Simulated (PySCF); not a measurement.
# C4H5Br: NMR shieldings, spin-spin couplings, relativistic core levels

What do calculations give for the NMR shieldings, spin-spin couplings, relativistic core levels of C4H5Br (`C#CCCBr`)?

Programs: PySCF 2.14.0, with routines of our own; each step states its level. All values are computed. Atoms count from 0.

### Step 1. The system as given

10 atoms, charge 0, multiplicity 1; geometry from: GFN2-xTB.

### Step 2. Geometry optimisation at PBE0-D3(BJ)/def2-SVP

Job settings and geometry (Å):

```
{"job": {"xc": "PBE0", "basis": "def2-SVP", "d3": "d3bj", "grid": 1, "maxiter": 30, "shake": 0.01, "kind": "geom"}, "charge": 0, "multiplicity": 1}
C      2.328530    -0.326290     0.258260
C      1.182880    -0.275900    -0.168440
C     -0.198410    -0.220870    -0.655340
C     -1.044620     0.369590     0.429550
Br    -2.937890     0.444190    -0.187060
H      3.291690    -0.328950     0.603460
H     -0.211250     0.397310    -1.548330
H     -0.495420    -1.222190    -0.912440
H     -1.075280    -0.242240     1.351680
H     -0.789820     1.384410     0.693890
```

On the command line:

```bash
$ OMP_NUM_THREADS=1 python heavy_run.py task.json out
```

This one command runs all jobs of the session in turn.

Output:

```text
step   0  E = -2728.60569038  max force = 0.069227
step   1  E = -2728.60825348  max force = 0.028101
step   2  E = -2728.60971633  max force = 0.010924
step   3  E = -2728.61085129  max force = 0.010569
step   4  E = -2728.61114183  max force = 0.002925
step   5  E = -2728.61115460  max force = 0.000449
optimisation converged
```

It took 29 s on 1 thread of Arm Neoverse V1, shared host; peak memory 0.46 GiB.

Along the way:

```csv
step,energy from step 0 (eV),largest force component (eV/Å)
0,0.0000,3.5598
1,-0.0697,1.4450
2,-0.1096,0.5617
3,-0.1404,0.5435
4,-0.1483,0.1504
5,-0.1487,0.0231
```

Close pairs (by a distance rule), those that changed most:

```csv
bond,before (Å),after (Å),change (Å)
C3–Br4,1.993,1.940,-0.053
C0–H5,1.023,1.074,+0.051
C2–H7,1.076,1.103,+0.027
C2–C3,1.497,1.522,+0.025
C3–H9,1.079,1.097,+0.018
C2–H6,1.086,1.103,+0.016
C0–C1,1.224,1.211,-0.013
C3–H8,1.107,1.097,-0.010
```

The end geometry stands in the next job.

```csv
at the end point,value
point group (found at 0.08 Å tolerance),Cs
"rotational constants (GHz, main isotopes)","26.656, 1.028, 1.003"
dipole moment (D),1.34
```

### Step 3. NMR shieldings: PBE0/pcJ-2 Br:dyall-v3z (triple-zeta basis), spin–orbit

Job settings and geometry (Å):

```
{"job": {"kind": "hnmr", "xc": "PBE0", "basis": {"default": "pcJ-2", "Br": "dyall-v3z"}, "rel": "so"}, "charge": 0, "multiplicity": 1}
C      2.352010    -0.100147     0.305790
C      1.227145    -0.173228    -0.136508
C     -0.140951    -0.249078    -0.632095
C     -1.128360     0.285030     0.395889
Br    -2.949074     0.190939    -0.266933
H      3.353378    -0.041803     0.690131
H     -0.234396     0.323838    -1.569497
H     -0.392721    -1.293332    -0.880575
H     -1.099599    -0.299814     1.323779
H     -0.932715     1.338173     0.633187
```

Level: PBE0/pcJ-2 Br:dyall-v3z GIAO NMR shielding, X2C with spin-orbit coupling, screened-nuclear two-electron part, Gaussian nuclei, gas phase.

Output:

```text
spin-free SCF
coarse grid: 40416 points
cycle   1  E = -2761.3230504628  dE =  3.719e-01  |g| = 3.909e-01  |ddm| = 2.108e+00
cycle   2  E = -2761.3277811303  dE = -4.731e-03  |g| = 3.096e-01  |ddm| = 4.574e-01
cycle   3  E = -2761.3496818284  dE = -2.190e-02  |g| = 1.134e-01  |ddm| = 2.746e-01
cycle   4  E = -2761.3517052965  dE = -2.023e-03  |g| = 6.591e-02  |ddm| = 8.130e-02
cycle   5  E = -2761.3527442589  dE = -1.039e-03  |g| = 1.526e-02  |ddm| = 3.716e-02
cycle   6  E = -2761.3527904917  dE = -4.623e-05  |g| = 3.788e-03  |ddm| = 8.823e-03
cycle   7  E = -2761.3527939931  dE = -3.501e-06  |g| = 7.361e-04  |ddm| = 3.020e-03
final grid: 84768 points
cycle   8  E = -2761.3527534052  dE = -5.530e-07  |g| = 4.528e-03  |ddm| = 2.253e-03
cycle   9  E = -2761.3527531131  dE =  2.921e-07  |g| = 1.627e-03  |ddm| = 1.852e-03
cycle  10  E = -2761.3527530153  dE =  9.780e-08  |g| = 1.789e-03  |ddm| = 2.161e-03
cycle  11  E = -2761.3527536616  dE = -6.463e-07  |g| = 8.698e-05  |ddm| = 1.072e-03
cycle  12  E = -2761.3527536635  dE = -1.924e-09  |g| = 1.553e-05  |ddm| = 7.001e-05
converged SCF energy = -2761.3527536635
two-component SCF
cycle   1  E = -2761.2850063917  dE = -2.761e+03  |FDS-SDF| = 2.628e+01
cycle   2  E = -2761.4321714171  dE = -1.472e-01  |FDS-SDF| = 9.680e-02
cycle   3  E = -2761.4323046450  dE = -1.332e-04  |FDS-SDF| = 4.104e-03
cycle   4  E = -2761.4323142872  dE = -9.642e-06  |FDS-SDF| = 1.955e-03
cycle   5  E = -2761.4323155381  dE = -1.251e-06  |FDS-SDF| = 9.705e-04
cycle   6  E = -2761.4323160744  dE = -5.363e-07  |FDS-SDF| = 1.672e-04
cycle   7  E = -2761.4323160916  dE = -1.716e-08  |FDS-SDF| = 1.283e-04
cycle   8  E = -2761.4323160957  dE = -4.152e-09  |FDS-SDF| = 2.700e-05
converged, E = -2761.4323160957

Field gradients (au) and densities at the nuclei (bohr^-3)
atom        Vxx        Vyy        Vzz        centre      nuclear mean
  0 C      0.1071     0.1515    -0.2587        126.775        126.771
  1 C      0.1363     0.1475    -0.2838        126.808        126.804
  2 C     -0.0079    -0.1190     0.1269        126.446        126.442
  3 C     -0.1457    -0.2698     0.4155        126.572        126.568
  4 Br    -3.8960    -4.0115     7.9075      44134.113      43494.594
  5 H     -0.1549    -0.1566     0.3115          0.454          0.454
  6 H     -0.1266    -0.1338     0.2604          0.473          0.473
  7 H     -0.1266    -0.1339     0.2605          0.473          0.473
  8 H     -0.1283    -0.1370     0.2653          0.478          0.478
  9 H     -0.1283    -0.1370     0.2653          0.478          0.478
without picture change
  4 Br                           8.1922                     78479.075

Core orbital energies (eV)
atom   shell        mean    spread
  4 Br 1s       -13364.678   0.000
  4 Br 2s        -1753.957   0.000
  4 Br 3s         -246.947   0.000
  4 Br 4s          -22.246   0.000
  4 Br 2p1/2     -1577.618   0.000
  4 Br 2p3/2     -1530.207   0.065
  4 Br 3p1/2      -185.243   0.000
  4 Br 3p3/2      -178.293   0.201
  4 Br 3d3/2       -71.315   0.228
  4 Br 3d5/2       -70.224   0.305

Shielding tensors (ppm)
atom      isotropic    diamagn.    paramagn.     s11        s22        s33       span
  0 C       108.50      263.72     -155.23      35.39      38.07     252.03     216.64
  1 C        97.76      260.28     -162.53      -3.78      -0.07     297.12     300.90
  2 C       158.30      239.41      -81.11     136.52     152.45     185.91      49.39
  3 C       155.24      240.96      -85.72     130.75     160.13     174.85      44.10
  4 Br     2616.23     2981.97     -365.73    2162.71    2414.30    3271.68    1108.97
  5 H        29.43       30.03       -0.60      24.38      24.41      39.48      15.10
  6 H        28.61       28.00        0.61      22.61      30.34      32.87      10.26
  7 H        28.60       28.01        0.59      22.63      30.31      32.86      10.24
  8 H        27.90       28.62       -0.72      21.11      28.07      34.51      13.40
  9 H        27.90       28.62       -0.72      21.10      28.08      34.52      13.42
```

Run time: 6.8 min. Hardware: 1 thread of Arm Neoverse V1, shared host; peak memory 2.3 GiB.

From this job:

```csv
quantity,value
energy from spin-orbit coupling,-0.0796 Eh
```

The fields below are evaluated on a grid from the run's orbitals.

Frontier orbitals at PBE0/dyall-v3z+pcJ-2, with the share of their density that lies nearest to each atom:

```csv
orbital,energy (eV),lies on
HOMO,-7.88,"Br4 44 %; C0, C1 about 20 % each"
LUMO,-0.40,Br4 36 %; C3 20 %; C0 9 %
```

ELF in a plane through or near 6 of the atoms.

Ten even steps from '0' (0.00) to '9' (1.00):
```
0000000000000000000000000000
0000000000000000000000000000
0000000000000000000000000000
0000000000000000000000000000
0000000000000000000001000000
0000012112210012310035410000
0000377645540025631367741000
0001899967762035344678862000
0002999956874131537546863000
0002999881836576267263662000
0000588726576859756354551000
0000135678738454315534640000
0000013578767424205888630000
0000001356532465102787510000
0000000122100243100465200000
0000000000000011000111000000
0000000000000000000000000000
0000000000000000000000000000
0000000000000000000000000000
0000000000000000000000000000
```
The map spans 12.0 Å across and 7.8 Å up, centred on the molecule. Atoms in the plane (x, y in Å): C0 (-2.4, 0.2), C1 (-1.2, -0.2), C2 (0.2, -0.7), C3 (1.1, 0.5), Br4 (3.0, 0.0), H5 (-3.4, 0.5).

On the surface of density 0.002 e/bohr³ the electrostatic potential runs from -0.65 V near C0 to 1.65 V near H5.

### Step 4. Spin-spin couplings: PBE0/pcJ-2 Br:dyall-v3z (triple-zeta basis), spin–orbit

Settings changed since step 3:

```diff
@@ -1,2 +1,2 @@
-{"job": {"kind": "hnmr", "xc": "PBE0", "basis": {"default": "pcJ-2", "Br": "dyall-v3z"}, "rel": "so"}, "charge": 0, "multiplicity": 1}
+{"job": {"kind": "hj", "xc": "PBE0", "basis": {"default": "pcJ-2", "Br": "dyall-v3z"}, "rel": "so", "atoms": [4]}, "charge": 0, "multiplicity": 1}
 C      2.352010    -0.100147     0.305790
```

Method: PBE0/pcJ-2 Br:dyall-v3z indirect spin-spin coupling, X2C with spin-orbit coupling, screened-nuclear two-electron part, Gaussian nuclei, gas phase.

Output:

```text
spin-free SCF
coarse grid: 40416 points
cycle   1  E = -2761.3230504628  dE =  3.719e-01  |g| = 3.909e-01  |ddm| = 2.108e+00
cycle   2  E = -2761.3277811303  dE = -4.731e-03  |g| = 3.096e-01  |ddm| = 4.574e-01
cycle   3  E = -2761.3496818284  dE = -2.190e-02  |g| = 1.134e-01  |ddm| = 2.746e-01
cycle   4  E = -2761.3517052965  dE = -2.023e-03  |g| = 6.591e-02  |ddm| = 8.130e-02
cycle   5  E = -2761.3527442589  dE = -1.039e-03  |g| = 1.526e-02  |ddm| = 3.716e-02
cycle   6  E = -2761.3527904917  dE = -4.623e-05  |g| = 3.788e-03  |ddm| = 8.823e-03
cycle   7  E = -2761.3527939931  dE = -3.501e-06  |g| = 7.361e-04  |ddm| = 3.020e-03
final grid: 84768 points
cycle   8  E = -2761.3527534052  dE = -5.530e-07  |g| = 4.528e-03  |ddm| = 2.253e-03
cycle   9  E = -2761.3527531131  dE =  2.921e-07  |g| = 1.627e-03  |ddm| = 1.852e-03
cycle  10  E = -2761.3527530153  dE =  9.780e-08  |g| = 1.789e-03  |ddm| = 2.161e-03
cycle  11  E = -2761.3527536616  dE = -6.463e-07  |g| = 8.698e-05  |ddm| = 1.072e-03
cycle  12  E = -2761.3527536635  dE = -1.924e-09  |g| = 1.553e-05  |ddm| = 7.001e-05
converged SCF energy = -2761.3527536635
two-component SCF
cycle   1  E = -2761.2850063917  dE = -2.761e+03  |FDS-SDF| = 2.628e+01
cycle   2  E = -2761.4321714171  dE = -1.472e-01  |FDS-SDF| = 9.680e-02
cycle   3  E = -2761.4323046450  dE = -1.332e-04  |FDS-SDF| = 4.104e-03
cycle   4  E = -2761.4323142872  dE = -9.642e-06  |FDS-SDF| = 1.955e-03
cycle   5  E = -2761.4323155381  dE = -1.251e-06  |FDS-SDF| = 9.705e-04
cycle   6  E = -2761.4323160744  dE = -5.363e-07  |FDS-SDF| = 1.672e-04
cycle   7  E = -2761.4323160916  dE = -1.716e-08  |FDS-SDF| = 1.283e-04
cycle   8  E = -2761.4323160957  dE = -4.152e-09  |FDS-SDF| = 2.700e-05
converged, E = -2761.4323160957

Indirect spin-spin couplings
  i        j     bonds      J/Hz   K/1e19 T2/J   anisotropy/Hz
  4  79Br   0  13C    4        0.96        1.27        -6.8
  4  79Br   1  13C    3        6.49        8.55        36.9
  4  79Br   2  13C    2        6.81        8.97        43.0
  4  79Br   3  13C    1      -87.96     -115.81        69.9
  4  79Br   5   1H    5        0.60        0.20        -1.4
  4  79Br   6   1H    3        3.13        1.04         9.0
  4  79Br   7   1H    3        2.98        0.99         8.7
  4  79Br   8   1H    2       20.71        6.86       -30.4
  4  79Br   9   1H    2       20.68        6.85       -30.4
```

It took 5.3 min on 1 thread of Arm Neoverse V1, shared host; peak memory 2 GiB.

From this job:

```csv
quantity,value
energy from spin-orbit coupling,-0.0796 Eh
```

### Step 5. Relativistic core levels: PBE0/pcJ-2 Br:dyall-v3z (triple-zeta basis), spin–orbit

Settings changed since step 4:

```diff
@@ -1,2 +1,2 @@
-{"job": {"kind": "hj", "xc": "PBE0", "basis": {"default": "pcJ-2", "Br": "dyall-v3z"}, "rel": "so", "atoms": [4]}, "charge": 0, "multiplicity": 1}
+{"job": {"kind": "hxps", "xc": "PBE0", "basis": {"default": "pcJ-2", "Br": "dyall-v3z"}, "rel": "so", "holes": [[4, "3d"]]}, "charge": 0, "multiplicity": 1}
 C      2.352010    -0.100147     0.305790
```

Level: PBE0/pcJ-2 Br:dyall-v3z core ionisation, delta-SCF with one localised hole, X2C with spin-orbit coupling, screened-nuclear two-electron part, Gaussian nuclei, gas phase.

Output:

```text
spin-free SCF
coarse grid: 40416 points
cycle   1  E = -2761.3230504628  dE =  3.719e-01  |g| = 3.909e-01  |ddm| = 2.108e+00
cycle   2  E = -2761.3277811303  dE = -4.731e-03  |g| = 3.096e-01  |ddm| = 4.574e-01
cycle   3  E = -2761.3496818284  dE = -2.190e-02  |g| = 1.134e-01  |ddm| = 2.746e-01
cycle   4  E = -2761.3517052965  dE = -2.023e-03  |g| = 6.591e-02  |ddm| = 8.130e-02
cycle   5  E = -2761.3527442589  dE = -1.039e-03  |g| = 1.526e-02  |ddm| = 3.716e-02
cycle   6  E = -2761.3527904917  dE = -4.623e-05  |g| = 3.788e-03  |ddm| = 8.823e-03
cycle   7  E = -2761.3527939931  dE = -3.501e-06  |g| = 7.361e-04  |ddm| = 3.020e-03
final grid: 84768 points
cycle   8  E = -2761.3527534052  dE = -5.530e-07  |g| = 4.528e-03  |ddm| = 2.253e-03
cycle   9  E = -2761.3527531131  dE =  2.921e-07  |g| = 1.627e-03  |ddm| = 1.852e-03
cycle  10  E = -2761.3527530153  dE =  9.780e-08  |g| = 1.789e-03  |ddm| = 2.161e-03
cycle  11  E = -2761.3527536616  dE = -6.463e-07  |g| = 8.698e-05  |ddm| = 1.072e-03
cycle  12  E = -2761.3527536635  dE = -1.924e-09  |g| = 1.553e-05  |ddm| = 7.001e-05
converged SCF energy = -2761.3527536635
two-component SCF
cycle   1  E = -2761.2850063917  dE = -2.761e+03  |FDS-SDF| = 2.628e+01
cycle   2  E = -2761.4321714171  dE = -1.472e-01  |FDS-SDF| = 9.680e-02
cycle   3  E = -2761.4323046450  dE = -1.332e-04  |FDS-SDF| = 4.104e-03
cycle   4  E = -2761.4323142872  dE = -9.642e-06  |FDS-SDF| = 1.955e-03
cycle   5  E = -2761.4323155381  dE = -1.251e-06  |FDS-SDF| = 9.705e-04
cycle   6  E = -2761.4323160744  dE = -5.363e-07  |FDS-SDF| = 1.672e-04
cycle   7  E = -2761.4323160916  dE = -1.716e-08  |FDS-SDF| = 1.283e-04
cycle   8  E = -2761.4323160957  dE = -4.152e-09  |FDS-SDF| = 2.700e-05
converged, E = -2761.4323160957

Field gradients (au) and densities at the nuclei (bohr^-3)
atom        Vxx        Vyy        Vzz        centre      nuclear mean
  0 C      0.1071     0.1515    -0.2587        126.775        126.771
  1 C      0.1363     0.1475    -0.2838        126.808        126.804
  2 C     -0.0079    -0.1190     0.1269        126.446        126.442
  3 C     -0.1457    -0.2698     0.4155        126.572        126.568
  4 Br    -3.8960    -4.0115     7.9075      44134.113      43494.594
  5 H     -0.1549    -0.1566     0.3115          0.454          0.454
  6 H     -0.1266    -0.1338     0.2604          0.473          0.473
  7 H     -0.1266    -0.1339     0.2605          0.473          0.473
  8 H     -0.1283    -0.1370     0.2653          0.478          0.478
  9 H     -0.1283    -0.1370     0.2653          0.478          0.478
without picture change
  4 Br                           8.1922                     78479.075

Core orbital energies (eV)
atom   shell        mean    spread
  4 Br 1s       -13364.678   0.000
  4 Br 2s        -1753.957   0.000
  4 Br 3s         -246.947   0.000
  4 Br 4s          -22.246   0.000
  4 Br 2p1/2     -1577.618   0.000
  4 Br 2p3/2     -1530.207   0.065
  4 Br 3p1/2      -185.243   0.000
  4 Br 3p3/2      -178.293   0.201
  4 Br 3d3/2       -71.315   0.228
  4 Br 3d5/2       -70.224   0.305

hole in 3d5/2 of atom 4
cycle   1  E = -2758.2787896108  dE = -2.758e+03  |FDS-SDF| = 2.206e+00
cycle   2  E = -2758.3876041550  dE = -1.088e-01  |FDS-SDF| = 2.215e+00
cycle   3  E = -2758.6472220398  dE = -2.596e-01  |FDS-SDF| = 1.263e-01
cycle   4  E = -2758.6490258001  dE = -1.804e-03  |FDS-SDF| = 4.040e-02
cycle   5  E = -2758.6493888299  dE = -3.630e-04  |FDS-SDF| = 1.776e-02
cycle   6  E = -2758.6494529010  dE = -6.407e-05  |FDS-SDF| = 8.199e-03
cycle   7  E = -2758.6494701031  dE = -1.720e-05  |FDS-SDF| = 9.502e-04
cycle   8  E = -2758.6494709263  dE = -8.233e-07  |FDS-SDF| = 4.083e-04
cycle   9  E = -2758.6494710447  dE = -1.183e-07  |FDS-SDF| = 2.068e-04
cycle  10  E = -2758.6494710648  dE = -2.006e-08  |FDS-SDF| = 5.841e-05
converged, E = -2758.6494710648

Core binding energies (eV)
atom   line    delta-SCF   -orbital   splitting
  4 Br 3d5/2      75.696      70.22      1.09
```

Wall time 4.1 min (1 thread of Arm Neoverse V1, shared host); peak memory 2.2 GiB.

From this job:

```csv
quantity,value
energy from spin-orbit coupling,-0.0796 Eh
```

### Step 6. Outcome

```
                                                                                         quantity                                                  value
                                                                                      point group                                                     Cs
                                                             rotational constants (main isotopes)                                  26.66, 1.03, 1.00 GHz
energy from spin-orbit coupling (step 3, PBE0/pcJ-2 Br:dyall-v3z (triple-zeta basis), spin–orbit)                                             -0.0796 Eh
                     shieldings (step 3, PBE0/pcJ-2 Br:dyall-v3z (triple-zeta basis), spin–orbit)  C0 108.5, C1 97.8, C2 158.3, C3 155.2, Br4 2616.2 ppm
                                                            surface potential, least and greatest                                     -0.65 V and 1.65 V
energy from spin-orbit coupling (step 4, PBE0/pcJ-2 Br:dyall-v3z (triple-zeta basis), spin–orbit)                                             -0.0796 Eh
       largest reduced coupling (step 4, PBE0/pcJ-2 Br:dyall-v3z (triple-zeta basis), spin–orbit)               Br4–C3: J = -88.0 Hz, K = -116·10¹⁹ T²/J
       Br4 3d5/2 binding energy (step 5, PBE0/pcJ-2 Br:dyall-v3z (triple-zeta basis), spin–orbit)                                 75.7 eV, 3d3/2 76.8 eV
energy from spin-orbit coupling (step 5, PBE0/pcJ-2 Br:dyall-v3z (triple-zeta basis), spin–orbit)                                             -0.0796 Eh
```

Relaxing lowered the energy by 0.149 eV in 5 steps; the bonded pair that moved most is C3–Br4 (with another pair as far), from 1.993 to 1.940 Å. In step 3, Br4 has the widest tensor, 1109 ppm. By nearest atom (PBE0/dyall-v3z+pcJ-2), the HOMO sits on Br4 44 %; C0, C1 about 20 % each and the LUMO on Br4 36 %; C3 20 %.
